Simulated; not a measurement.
# K2PdC2: one candidate structure, part 2 of 2

Aim: relax K2PdC2 from this start, ThCr2Si2 type (I4/mmm, No. 139), and see where it ends.

DFT PBE, scalar-relativistic, plane waves, PAW. Earlier steps stand in the parts before.

## (4) Relaxing cell and atoms

The input, input.yaml:

```yaml
crystal:
  lattice:
    - [-2.3267714926, 2.3267714926, 4.9150830548]
    - [2.3267714926, -2.3267714926, 4.9150830548]
    - [2.3267714926, 2.3267714926, -4.9150830548]
  atoms:
    - { symbol: K, position: [0.25, 0.75, 0.5] }
    - { symbol: K, position: [0.75, 0.25, 0.5] }
    - { symbol: Pd, position: [0.0, 0.0, 0.0] }
    - { symbol: C, position: [0.5648114187, 0.5648114187, 0.0] }
    - { symbol: C, position: [0.4351885813, 0.4351885813, 0.0] }
basis:
  ecutwfc: 420
kpoints:
  mp_grid: { grid: [12, 12, 12] }
hamiltonian:
  xc: pbe
scf:
  occupations: { method: gaussian, width: 0.01 }
output:
  forces: true
  stress: true
  eigenvalues: true
relax:
  adjacent_minimum: "off"
  f_tol: 0.01
  max_steps: 80
  cell: { stress_tol: 0.05 }
```

On the command line:

```sh
$ dft run input.yaml --threads 1 --pin off --max-ram 2560MiB --backend cpu --events-out ev --progress --plain --runs-dir out
```

The program printed:

```text
Warning: RAYON_NUM_THREADS=1 ignored (pool sized by the plan → 1); use --threads N
Engine: dft, aarch64-unknown-linux-gnu
Pseudopotentials: kind: paw
Pseudopotential: K, paw, valence charge 9, recommended cutoff 420 eV (normal), K.paw
Pseudopotential: Pd, paw, valence charge 18, recommended cutoff 420 eV (normal), Pd.paw
Pseudopotential: C, paw, valence charge 4, recommended cutoff 420 eV (normal), C.paw
Functional definition: PBE
  parameter kappa = 0.804
  parameter beta = 0.06672455060314922
  exchange = pbe_x(kappa = kappa, mu = beta*pi^2/3)
  correlation = pbe_c(beta = beta)
Crystal: 5 atoms, lattice volume = 106.438 Å³
Basis set: ecut = 420 eV, 2081 PW (Γ), exchange–correlation on 80×80×80 points (8 copies of the dense FFT grid, shifted against one another)
Bands: 27, of which v1, the nominal top of the filled ones, is band 22 counted from 1 (21 counted from 0)
Symmetry: 16 space group operations
Space group: I4/mmm (ITA 139), of the structure as read, at distance tolerance 4.7e-5 Å
k-points: 163 of 1728
Non-local potential: K, projectors of the file, l = 0: 3, l = 1: 2, l = 2: 2
Non-local potential: Pd, projectors of the file, l = 0: 2, l = 1: 2, l = 2: 2, l = 3: 1
Non-local potential: C, projectors of the file, l = 0: 2, l = 1: 2, l = 2: 1
PAW form: soft (Blöchl's): semilocal exchange-correlation on the pseudo side does not see the compensation charge
PAW one-centre angular grid: K, 110 points (default); XC on 64 Gauss nodes
PAW one-centre angular grid: Pd, 590 points (default); XC on 64 Gauss nodes
PAW one-centre angular grid: C, 110 points (default); XC on 64 Gauss nodes
Initial density: superposition of atomic densities (neutral atoms: chi_scale 0, normalization atom), corrected by the library's trained network
Initial wavefunctions: pseudopotential atomic-orbital guess
Functional: x = pbe(κ = 0.804, μ = 0.2195149727645171), c = pbe(β = 0.06672455060314922)
SCF iter   1: F=—  HF=-10546.488840 eV  |F-HF|=—  |Δ(HF+E_count)|=         —  Δρ=9.70e-3  dr2=6.40e-2  ethr=1.77e-3  ⟨swp⟩=7.1  Hψ=20351  notcnv=0
preconditioner: auto → Resta (q_TF=auto, 2.355 Å⁻¹)  ε∞=4.9  [insulator: Δε(μ)=0.229 eV  Ē_g=10.356 eV  σ=0.010 eV  W_gap=1.00  n_scr=30 (ndim 8)  ℏωp=20.4 eV  f_vac=0.000  D(μ)=0.00/eV (n_scr^D=0)  ε∞_Penn≈4.9]
SCF iter   2: F=—  HF=-10546.482138 eV  |F-HF|=—  |Δ(HF+E_count)|=   6.70e-3  Δρ=4.78e-3  dr2=9.27e-3  ethr=1.45e-4  ⟨swp⟩=2.6  Hψ=7284  notcnv=0  defer=162
SCF iter   3: F=—  HF=-10546.481844 eV  |F-HF|=—  |Δ(HF+E_count)|=   2.94e-4  Δρ=2.39e-3  dr2=2.26e-3  ethr=2.11e-5  ⟨swp⟩=2.0  Hψ=5730  notcnv=0  defer=163
SCF iter   4: F=—  HF=-10546.482145 eV  |F-HF|=—  |Δ(HF+E_count)|=   3.01e-4  Δρ=8.01e-4  dr2=3.87e-4  ethr=5.14e-6  ⟨swp⟩=2.2  Hψ=5604  notcnv=0  defer=163
SCF iter   5: F=—  HF=-10546.482243 eV  |F-HF|=—  |Δ(HF+E_count)|=   9.75e-5  Δρ=1.48e-4  dr2=4.12e-5  ethr=8.79e-7  ⟨swp⟩=2.0  Hψ=6203  notcnv=0  defer=163
SCF iter   6: F=—  HF=-10546.482267 eV  |F-HF|=—  |Δ(HF+E_count)|=   2.43e-5  Δρ=2.42e-5  dr2=1.28e-6  ethr=9.37e-8  ⟨swp⟩=2.0  Hψ=5658  notcnv=0  defer=163
SCF iter   7: F=-10546.482268 eV  HF=-10546.482268 eV  |F-HF|=4.05e-8  |Δ(HF+E_count)|=   9.69e-7  Δρ=5.38e-6  dr2=2.54e-8  ethr=2.27e-10  ⟨swp⟩=7.6  Hψ=22111  notcnv=0
SCF 1 converged in 7 iterations: F = -10546.482268 eV  dr2 = 2.54e-8
relax step   1: F+E_penalty+E_count = -10546.48226780 eV  Δ(F+E_penalty+E_count) = +0.000e0 eV  max|allowed force component| = 1.536e-2 eV/Å  Δτ_max = 0.0000 Å  P = +0.002 GPa  Ω = 106.438 Å³  (7 SCF iters, dr2 threshold 1.00e-7 eV, accepted)
Crystal: 5 atoms, lattice volume = 106.426 Å³
Initial density: handed on by an earlier stage of this run
Initial wavefunctions: those handed on with the density
iter 1 solved again at ethr=2.95e-7 eV; its pass at ethr=3.10e-3 eV (dr2=1.30e-4 eV) is discarded
SCF iter   1: F=—  HF=-10546.482534 eV  |F-HF|=—  |Δ(HF+E_count)|=         —  Δρ=3.37e-4  dr2=6.26e-5  ethr=2.95e-7  ⟨swp⟩=3.0  Hψ=24056  notcnv=0
preconditioner: auto → Resta (q_TF=auto, 2.355 Å⁻¹)  ε∞=4.9  [insulator: Δε(μ)=0.154 eV  Ē_g=10.311 eV  σ=0.010 eV  W_gap=1.00  n_scr=30 (ndim 8)  ℏωp=20.4 eV  f_vac=0.000  D(μ)=0.00/eV (n_scr^D=0)  ε∞_Penn≈4.9]
SCF iter   2: F=—  HF=-10546.482533 eV  |F-HF|=—  |Δ(HF+E_count)|=   1.37e-6  Δρ=1.55e-4  dr2=1.38e-5  ethr=1.42e-7  ⟨swp⟩=2.0  Hψ=5705  notcnv=0
SCF iter   3: F=—  HF=-10546.482534 eV  |F-HF|=—  |Δ(HF+E_count)|=   9.41e-7  Δρ=8.53e-5  dr2=4.46e-6  ethr=3.14e-8  ⟨swp⟩=2.0  Hψ=5322  notcnv=0
SCF iter   4: F=—  HF=-10546.482535 eV  |F-HF|=—  |Δ(HF+E_count)|=   9.38e-7  Δρ=1.80e-5  dr2=5.50e-7  ethr=1.01e-8  ⟨swp⟩=2.1  Hψ=6394  notcnv=0
SCF iter   5: F=—  HF=-10546.482535 eV  |F-HF|=—  |Δ(HF+E_count)|=   9.79e-8  Δρ=6.62e-6  dr2=5.68e-8  ethr=1.25e-9  ⟨swp⟩=2.0  Hψ=5768  notcnv=0
SCF iter   6: F=-10546.482535 eV  HF=-10546.482535 eV  |F-HF|=2.75e-10  |Δ(HF+E_count)|=   2.46e-8  Δρ=1.07e-6  dr2=1.90e-9  ethr=7.85e-11  ⟨swp⟩=4.2  Hψ=15247  notcnv=0
SCF 2 converged in 6 iterations: F = -10546.482535 eV  dr2 = 1.90e-9
relax step   2: F+E_penalty+E_count = -10546.48253491 eV  Δ(F+E_penalty+E_count) = -2.671e-4 eV  max|allowed force component| = 3.393e-3 eV/Å  Δτ_max = 0.0018 Å  P = +0.037 GPa  Ω = 106.426 Å³  energy of the carried Pulay correction = +7.960e-6 eV  (6 SCF iters, dr2 threshold 3.45e-8 eV, accepted)
Crystal: 5 atoms, lattice volume = 106.702 Å³
iter 1 solved again at ethr=9.75e-7 eV; its pass at ethr=3.10e-3 eV (dr2=4.29e-4 eV) is discarded
SCF iter   1: F=—  HF=-10546.482553 eV  |F-HF|=—  |Δ(HF+E_count)|=         —  Δρ=5.48e-4  dr2=4.00e-4  ethr=9.75e-7  ⟨swp⟩=2.1  Hψ=22792  notcnv=0
preconditioner: auto → Resta (q_TF=auto, 2.354 Å⁻¹)  ε∞=4.9  [insulator: Δε(μ)=0.165 eV  Ē_g=10.304 eV  σ=0.010 eV  W_gap=1.00  n_scr=30 (ndim 8)  ℏωp=20.3 eV  f_vac=0.000  D(μ)=0.00/eV (n_scr^D=0)  ε∞_Penn≈4.9]
SCF iter   2: F=—  HF=-10546.482488 eV  |F-HF|=—  |Δ(HF+E_count)|=   6.50e-5  Δρ=2.49e-4  dr2=4.79e-5  ethr=9.08e-7  ⟨swp⟩=2.0  Hψ=5511  notcnv=0
SCF iter   3: F=—  HF=-10546.482480 eV  |F-HF|=—  |Δ(HF+E_count)|=   7.19e-6  Δρ=1.01e-4  dr2=8.92e-6  ethr=1.09e-7  ⟨swp⟩=2.0  Hψ=7954  notcnv=0
SCF iter   4: F=—  HF=-10546.482483 eV  |F-HF|=—  |Δ(HF+E_count)|=   2.75e-6  Δρ=3.74e-5  dr2=1.12e-6  ethr=2.03e-8  ⟨swp⟩=2.0  Hψ=5500  notcnv=0
SCF iter   5: F=—  HF=-10546.482483 eV  |F-HF|=—  |Δ(HF+E_count)|=   2.03e-7  Δρ=7.33e-6  dr2=7.05e-8  ethr=2.54e-9  ⟨swp⟩=2.0  Hψ=5811  notcnv=0
SCF iter   6: F=-10546.482483 eV  HF=-10546.482483 eV  |F-HF|=1.10e-9  |Δ(HF+E_count)|=   4.48e-8  Δρ=1.94e-6  dr2=4.90e-9  ethr=2.56e-11  ⟨swp⟩=5.5  Hψ=17396  notcnv=0
SCF 3 converged in 6 iterations: F = -10546.482483 eV  dr2 = 4.90e-9
relax step   3: F+E_penalty+E_count = -10546.48248349 eV  Δ(F+E_penalty+E_count) = +5.142e-5 eV  max|allowed force component| = 2.701e-3 eV/Å  Δτ_max = 0.0012 Å  P = +0.012 GPa  Ω = 106.702 Å³  energy of the carried Pulay correction = -1.684e-4 eV  (6 SCF iters, dr2 threshold 1.12e-8 eV, accepted)
Initial wavefunctions: pseudopotential atomic-orbital guess (no wavefunctions were taken with the density)
iter 1 solved again at ethr=1.62e-7 eV; its pass at ethr=3.10e-3 eV (dr2=7.11e-5 eV) is discarded
SCF iter   1: F=—  HF=-10546.482601 eV  |F-HF|=—  |Δ(HF+E_count)|=         —  Δρ=4.96e-5  dr2=8.32e-8  ethr=1.62e-7  ⟨swp⟩=3.7  Hψ=31997  notcnv=0
preconditioner: auto → Resta (q_TF=auto, 2.354 Å⁻¹)  ε∞=4.9  [insulator: Δε(μ)=0.160 eV  Ē_g=10.302 eV  σ=0.010 eV  W_gap=1.00  n_scr=30 (ndim 8)  ℏωp=20.3 eV  f_vac=0.000  D(μ)=0.00/eV (n_scr^D=0)  ε∞_Penn≈4.9]
SCF iter   2: F=—  HF=-10546.482639 eV  |F-HF|=—  |Δ(HF+E_count)|=   3.78e-5  Δρ=2.51e-5  dr2=2.19e-8  ethr=1.89e-10  ⟨swp⟩=3.0  Hψ=8695  notcnv=0
SCF iter   3: F=—  HF=-10546.482651 eV  |F-HF|=—  |Δ(HF+E_count)|=   1.21e-5  Δρ=2.23e-6  dr2=2.10e-9  ethr=4.98e-11  ⟨swp⟩=2.0  Hψ=6766  notcnv=0
SCF iter   4: F=—  HF=-10546.482651 eV  |F-HF|=—  |Δ(HF+E_count)|=   5.76e-8  Δρ=4.91e-7  dr2=3.18e-10  ethr=4.77e-12  ⟨swp⟩=2.0  Hψ=5887  notcnv=0
SCF iter   5: F=—  HF=-10546.482651 eV  |F-HF|=—  |Δ(HF+E_count)|=  7.82e-11  Δρ=2.84e-7  dr2=7.17e-11  ethr=1.00e-12  ⟨swp⟩=4.7  Hψ=14471  notcnv=0
SCF iter   6: F=-10546.482651 eV  HF=-10546.482651 eV  |F-HF|=3.64e-11  |Δ(HF+E_count)|=  4.26e-10  Δρ=1.08e-7  dr2=1.28e-11  ethr=1.00e-12  ⟨swp⟩=4.0  Hψ=13098  notcnv=0
SCF 4 converged in 6 iterations: F = -10546.482651 eV  dr2 = 1.28e-11
relax step   4: F+E_penalty+E_count = -10546.48265124 eV  Δ(F+E_penalty+E_count) = -1.677e-4 eV  max|allowed force component| = 2.661e-3 eV/Å  Δτ_max = 0.0000 Å  P = +0.014 GPa  Ω = 106.702 Å³  stress off target by 1.80e-2 GPa  SCF on the basis re-selected at this cell (its energy is not comparable with the rows above)  (6 SCF iters)
basis re-selected at this cell: Δ(F+E_penalty+E_count) = -1.677e-4 eV, ΔP = +0.002 GPa vs the last step (what re-selecting the basis moved, of the pressure what is left beyond the Pulay correction that the steps carried, after the strain that the cell walked since its last selection, with what the two solves' SCF thresholds leave and, on support functions, any second-order correction that the steps lacked; it is no measure of the basis error at this ecutwfc). This SCF's stress stands 1.80e-2 GPa from its target on what of the cell is left free (relax.cell.stress_tol is 5.00e-2 GPa) and its largest allowed force component is 2.66e-3 eV/Å (relax.f_tol is 1.00e-2 eV/Å): within both
SCF converged after 6 iterations
Free energy (F): -10546.482651 eV
Harris-Foulkes:  -10546.482651 eV  (|F-HF|=3.64e-11)
Internal energy: -10546.482651 eV  (E = F + TS)
E sigma→0 (E₀):  -10546.482651 eV
Fermi energy:    6.101629 eV
--- Per-component energies (eV) ---
  E_band       = -525.975554
  E_kinetic    = 1197.974196
  E_local      = -4248.429602  (includes V_loc(G=0)·N_el)
  E_nonlocal   = 303.679616
  E_hartree    = 1640.122360
  E_xc         = -530.993920
  E_vxc        = -654.452380  (∫ρ·V_xc dr)
  E_paw        = -5515.229936  (= ΣΔE_a)
  E_vpaw       = -404.992351  (= ΣTr[D̂ρ^β])
  E_aug_tail   = 0.000220  (compensation charges beyond the density's cutoff)
  E_ewald      = -3393.605585
  E_smearing   = -0.000000  (= −TS)
  E_closure    = 0.000000  (closes the sum)
  Σ components = -10546.482651   (vs F -10546.482651, Δ=0.00e0)
--- Forces (eV/Å), atoms counted from 1 ---
  atom   1  K      0.00000000     0.00000000     0.00000000
  atom   2  K     -0.00000000     0.00000000    -0.00000000
  atom   3  Pd    -0.00000000    -0.00000000     0.00000000
  atom   4  C     -0.00000000     0.00000000    -0.00266059
  atom   5  C      0.00000000     0.00000000     0.00266059
  max |Σ_I F_I| component: 8.24e-18 eV/Å
--- Stress (GPa, compression-positive) ---
        0.017954      -0.000000      -0.000000
       -0.000000       0.017954       0.000000
       -0.000000       0.000000       0.005460
  P = ⅓ Tr σ = 0.0138 GPa (0.138 kbar)
--- Band table (eV; the first three rows and the last of 163) ---
  k-point 0: bands = ["-76.1876", "-42.1618", "-41.9449", "-41.9449", "-24.1150", "-23.9266", "-7.9340", "-7.9340", "-7.6079", "-7.3694", "-7.2557", "-7.2557", "-6.8534", "1.8973", "3.3333", "3.8989", "3.8989", "5.0316", "5.1507", "5.1507", "5.1989", "5.3740", "6.8715", "9.0002", "10.6258", "10.6258", "10.9572"]
  k-point 1: bands = ["-76.1876", "-42.1618", "-41.9449", "-41.9449", "-24.1086", "-23.9327", "-7.9462", "-7.8862", "-7.5983", "-7.3779", "-7.3384", "-7.2502", "-6.8259", "1.9026", "3.3007", "3.8734", "3.8828", "5.0568", "5.1389", "5.1579", "5.2299", "5.4577", "6.9969", "9.0521", "10.5483", "10.5842", "10.8638"]
  k-point 2: bands = ["-76.1876", "-42.1618", "-41.9450", "-41.9450", "-24.0910", "-23.9495", "-7.9789", "-7.7534", "-7.5720", "-7.5337", "-7.4009", "-7.2353", "-6.7788", "1.9162", "3.1978", "3.8456", "3.9362", "5.0757", "5.1047", "5.1718", "5.3038", "5.5965", "7.3143", "9.1863", "10.3364", "10.5063", "10.5133"]
  k-point 162: bands = ["-76.1876", "-42.1618", "-41.9449", "-41.9449", "-24.1134", "-23.9273", "-7.9375", "-7.9375", "-7.8709", "-7.3450", "-7.2547", "-7.2547", "-6.5569", "1.4705", "4.0710", "4.0710", "4.2015", "5.0409", "5.0409", "5.0749", "5.1733", "5.4025", "6.1806", "8.8317", "10.0034", "10.0034", "11.2505"]
--- Relaxed structure (3 steps of the walk, 3 accepted, 1 SCFs on fresh bases) ---
  F+E_penalty+E_count = -10546.48265124 eV   max|allowed force component| = 2.661e-3 eV/Å   (the final SCF, on the basis selected at the relaxed cell)
  cell:  # Å, volume = 106.7023 Å³
    - [-2.3350232329441756, 2.3350232329441756, 4.892506701298672]
    - [2.3350232329441756, -2.3350232329441756, 4.892506701298672]
    - [2.3350232329441756, 2.3350232329441756, -4.892506701298672]
  atoms:
    - { symbol: K, position: [0.25, 0.75, 0.49999999999999994] }
    - { symbol: K, position: [0.75, 0.25, 0.49999999999999994] }
    - { symbol: Pd, position: [-8.823469800183073e-21, -8.823469800183315e-21, 9.169655349921684e-35] }
    - { symbol: C, position: [0.5651149478045202, 0.5651149478045202, -6.170980296218173e-35] }
    - { symbol: C, position: [0.43488505219547985, 0.43488505219547985, 1.578592782930448e-34] }
```

Run time: 1.8 min. Hardware: 1 thread of Arm Neoverse V1, shared host; peak memory 0.64 GiB.

Step by step:

```csv
step,energy from step 1 (eV/cell),largest force component (eV/Å),pressure (GPa),volume (Å³)
1,0.0000,0.0154,0.00,106.44
2,-0.0003,0.0034,0.04,106.43
3,-0.0002,0.0027,0.01,106.70
4,-0.0004,0.0027,0.01,106.70
```

Step 1 is the start. Step 4 repeats the geometry before it on a plane-wave basis chosen anew for that cell, so its energy need not be comparable with the rows above.

Lengths and angles in the start's conventional setting:

|  | before | after | change |
| --- | --- | --- | --- |
| a (Å) | 4.654 | 4.670 | +0.4 % |
| b (Å) | 4.654 | 4.670 | +0.4 % |
| c (Å) | 9.830 | 9.785 | -0.5 % |
| volume (Å³/atom) | 21.29 | 21.34 | +0.2 % |
| shortest distance (Å) | 1.274 | 1.274 | 0.0 % |
| space group (0.01 Å) | I4/mmm | I4/mmm | same |

Forces and stress were held to the start's 16 operations: a distortion of lower symmetry was not tested.

## (5) Results

What follows sums up all 2 parts. Changes of volume or cell count from the first structure of part 1.

Formation energies count from the elements, computed with the same settings in runs not shown here.

```
                          quantity                                                                      value
               cell (conventional)  a = 4.670 Å, b = 4.670 Å, c = 9.785 Å, α = 90.00°, β = 90.00°, γ = 90.00°
                       space group                                                           I4/mmm (No. 139)
                            volume                                                              21.34 Å³/atom
                   gap on the mesh                                                                    0.16 eV
formation energy from the elements                                                             +0.765 eV/atom
```

**Reading.** The space group stayed I4/mmm, and from the first guess the volume went from 23.64 to 21.34 Å³/atom. The formation energy of +0.77 eV/atom is positive, so the elements lie lower than this structure; another structure of the compound can lie lower.
